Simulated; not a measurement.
# Mo3Ir: from a guess to a relaxed structure, part 2 of 2

The task: take a trial cell of Mo3Ir to zero force and stress.

DFT PBE, scalar-relativistic, plane waves, PAW. Earlier steps stand in the parts before.

## (4) Spin check on a coarse mesh

Input file input.yaml:

```yaml
crystal:
  lattice:
    - [4.5464678157, 0.0, 0.0]
    - [-2.2732339078, 3.9373566259, 0.0]
    - [0.0, 0.0, 4.7476461274]
  atoms:
    - { symbol: Mo, position: [0.3333333333, 0.6666666667, 0.5], spin: 1.0 }
    - { symbol: Mo, position: [0.6666666667, 0.3333333333, 0.5], spin: 1.0 }
    - { symbol: Mo, position: [0.0, 0.0, 0.5], spin: 1.0 }
    - { symbol: Ir, position: [0.0, 0.0, 0.0], spin: 1.0 }
basis:
  ecutwfc: 420
kpoints:
  mp_grid: { grid: [6, 6, 4] }
hamiltonian:
  xc: pbe
scf:
  occupations: { method: gaussian, width: 0.1 }
  lower_state_search: "off"
output:
  forces: true
  stress: true
  eigenvalues: true
  populations: true
magnetization:
  spin_polarized: true
```

Command:

```console
$ dft run input.yaml --threads 1 --pin off --max-ram 2560MiB --backend cpu --events-out ev --progress --plain --runs-dir out
```

Log, cut to the lines that bear on the results:

```text
[...]
SCF converged after 17 iterations
Magnetization: -0.0000 μB (29.5000 up, 29.5000 down)
Absolute magnetization: 0.0000 μB (∫|ρ↑−ρ↓|, with the PAW one-centre terms)
Spin contamination: 0.0000 ħ² per cell (⟨S²⟩ above its minimum at these occupations)
Per-site moments (μB) at R_I (Å): [(-4.880447925153093e-6, 1.082773072120375), (-4.880447925341633e-6, 1.082773072120375), (-7.794727055556087e-8, 0.9792020137762502), (8.53280697369992e-6, 0.9792020137762502)]
Free energy (F): -26796.734885 eV
[...]
E sigma→0 (E₀):  -26796.726966 eV
Entropy (-TS):   -0.015838 eV (-3.959 meV/atom)
Fermi energy:    14.488608 eV
[...]
--- Forces (eV/Å), atoms counted from 1 ---
  atom   1  Mo     0.00000000    -0.00000000     0.00000000
  atom   2  Mo    -0.00000000     0.00000000    -0.00000000
  atom   3  Mo    -0.00000000     0.00000000     0.00000000
  atom   4  Ir     0.00000000    -0.00000000     0.00000000
[...]
--- Stress (GPa, compression-positive) ---
        0.031865      -0.000000      -0.000000
       -0.000000       0.031865      -0.000000
       -0.000000      -0.000000       0.001027
  P = ⅓ Tr σ = 0.0216 GPa (0.216 kbar)
--- Band table (eV; the first three rows and the last of 42) ---
[...]
--- Löwdin populations: 4 sites ---
  site symbol       q [e]    m [muB]
     0     Mo     13.8991    -0.0000
     1     Mo     13.8991    -0.0000
     2     Mo     14.1343    -0.0000
     3     Ir     16.8211     0.0000
  spilling = 0.004175 (of n_electrons = 59.000000)
```

It took 8.9 s on 1 thread of Intel Xeon Platinum 8488C (Sapphire Rapids), shared host; peak memory 0.45 GiB.

By site:

```tsv
atom	Löwdin electrons
Mo1	13.90
Mo2	13.90
Mo3	14.13
Ir4	16.82
```

The Löwdin counts miss 0.25 of the 59 electrons, which the atomic orbitals do not span, so they are no charges.

The same cell is solved with trial moments on Ir and Mo. The largest site moment that stays is 0.00 μB and the cell's total 0.00 μB. The workflow keeps spin only above 0.25 μB on a site, so the next run goes without spin.

## (5) Relaxation on the finer mesh

The end of the coarse run is made exact in the group found at a tolerance of 0.06 Å and reduced to its primitive cell.

Input file input.yaml:

```yaml
crystal:
  lattice:
    - [4.5464678157, 0.0, 0.0]
    - [-2.2732339078, 3.9373566259, 0.0]
    - [0.0, 0.0, 4.7476461274]
  atoms:
    - { symbol: Mo, position: [0.3333333333, 0.6666666667, 0.5] }
    - { symbol: Mo, position: [0.6666666667, 0.3333333333, 0.5] }
    - { symbol: Mo, position: [0.0, 0.0, 0.5] }
    - { symbol: Ir, position: [0.0, 0.0, 0.0] }
basis:
  ecutwfc: 420
kpoints:
  mp_grid: { grid: [12, 12, 10] }
hamiltonian:
  xc: pbe
scf:
  occupations: { method: gaussian, width: 0.1 }
output:
  forces: true
  stress: true
  eigenvalues: true
relax:
  adjacent_minimum: "off"
  f_tol: 0.01
  max_steps: 80
  cell: { stress_tol: 0.05 }
```

Command:

```console
$ dft run input.yaml --threads 1 --pin off --max-ram 2560MiB --backend cpu --events-out ev --progress --plain --runs-dir out
```

Log, cut to the lines that bear on the results:

```text
Warning: RAYON_NUM_THREADS=1 ignored (pool sized by the plan → 1); use --threads N
[...]
[... 4 set-up lines as earlier in the session ...]
[...]
Crystal: 4 atoms, lattice volume = 84.988 Å³
Basis set: ecut = 420 eV, 1665 PW (Γ), exchange–correlation on 64×64×64 points (8 copies of the dense FFT grid, shifted against one another)
Bands: 36, of which v1, the nominal top of the filled ones, is band 30 counted from 1 (29 counted from 0)
[... 1 set-up line as earlier in the session ...]
Space group: P6/mmm (ITA 191), of the structure as read, at distance tolerance 4.4e-5 Å
k-points: 114 of 1440
[...]
SCF iter   1: F=—  HF=-26796.681619 eV  |F-HF|=—  |Δ(HF+E_count)|=         —  Δρ=1.13e-2  dr2=1.50e-1  ethr=1.77e-3  ⟨swp⟩=5.1  Hψ=14636  notcnv=0
[...]
--- Stress (GPa, compression-positive) ---
       -0.001574      -0.000000      -0.000000
       -0.000000      -0.001574      -0.000000
       -0.000000      -0.000000       0.002098
  P = ⅓ Tr σ = -0.0004 GPa (-0.004 kbar)
--- Band table (eV; the first three rows and the last of 114) ---
[...]
--- Relaxed structure (3 steps of the walk, 3 accepted, 1 SCFs on fresh bases) ---
  F+E_penalty+E_count = -26796.66779745 eV   max|allowed force component| = 3.238e-17 eV/Å   (the final SCF, on the basis selected at the relaxed cell)
  cell:  # Å, volume = 85.1024 Å³
    - [4.548711674034263, -2.8881604669448727e-11, 4.555927137232463e-31]
    - [-2.274355836992119, 3.9392998642189534, -6.214046444518562e-20]
    - [5.545854701570835e-34, -7.492868018021808e-20, 4.7493523650833405]
  atoms:
    - { symbol: Mo, position: [0.3333333333333333, 0.6666666666666666, 0.5] }
    - { symbol: Mo, position: [0.6666666666666667, 0.3333333333333333, 0.5] }
    - { symbol: Mo, position: [-3.009265538105056e-36, -6.018531076210112e-36, 0.5] }
    - { symbol: Ir, position: [-6.951079405518577e-36, -3.3119048905862413e-36, 0.0] }
```

It took 48 s on 1 thread of Intel Xeon Platinum 8488C (Sapphire Rapids), shared host; peak memory 0.57 GiB.

The steps of the relaxation:

| step | energy from step 1 (eV/cell) | largest force component (eV/Å) | pressure (GPa) | volume (Å³) |
| --- | --- | --- | --- | --- |
| 1 | 0.0000 | 0.0000 | 0.20 | 84.99 |
| 2 | 0.0000 | 0.0000 | -0.19 | 85.21 |
| 3 | 0.0000 | 0.0000 | 0.00 | 85.10 |
| 4 | -0.0001 | 0.0000 | 0.00 | 85.10 |

Step 1 is the start. Step 4 repeats the geometry before it on a plane-wave basis chosen anew for that cell, so its energy need not be comparable with the rows above.

|  | before | after | change |
| --- | --- | --- | --- |
| a (Å) | 4.546 | 4.549 | 0.0 % |
| b (Å) | 4.546 | 4.549 | 0.0 % |
| c (Å) | 4.748 | 4.749 | 0.0 % |
| volume (Å³/atom) | 21.25 | 21.28 | +0.1 % |
| shortest distance (Å) | 2.374 | 2.375 | 0.0 % |
| space group (0.01 Å) | P6/mmm | P6/mmm | same |

The run keeps the 24 symmetry operations of the start, so it could not have lowered the symmetry.

## (6) Results

What follows sums up all 2 parts. Changes of volume or cell count from the first structure of part 1.

| quantity | value |
| --- | --- |
| symmetry at the end (tolerance 0.05 Å) | space group P6/mmm (No. 191) |
| conventional cell | a = 4.549 Å, b = 4.549 Å, c = 4.749 Å, α = 90.00°, β = 90.00°, γ = 120.00° |
| volume | 21.28 Å³/atom |
| energy over the elements | +1.68 eV/atom |
| gap on the mesh | none (metal) |

**Reading.** The space group P6/mmm (No. 191) is kept, and the volume per atom grows by 17.4 % from the first guess. With a positive formation energy it can't be a ground state. No finished test with a distortion of lower symmetry is shown, so the end may be a saddle point. The runs treat Ir without spin-orbit coupling. Other magnetic orders were not searched.
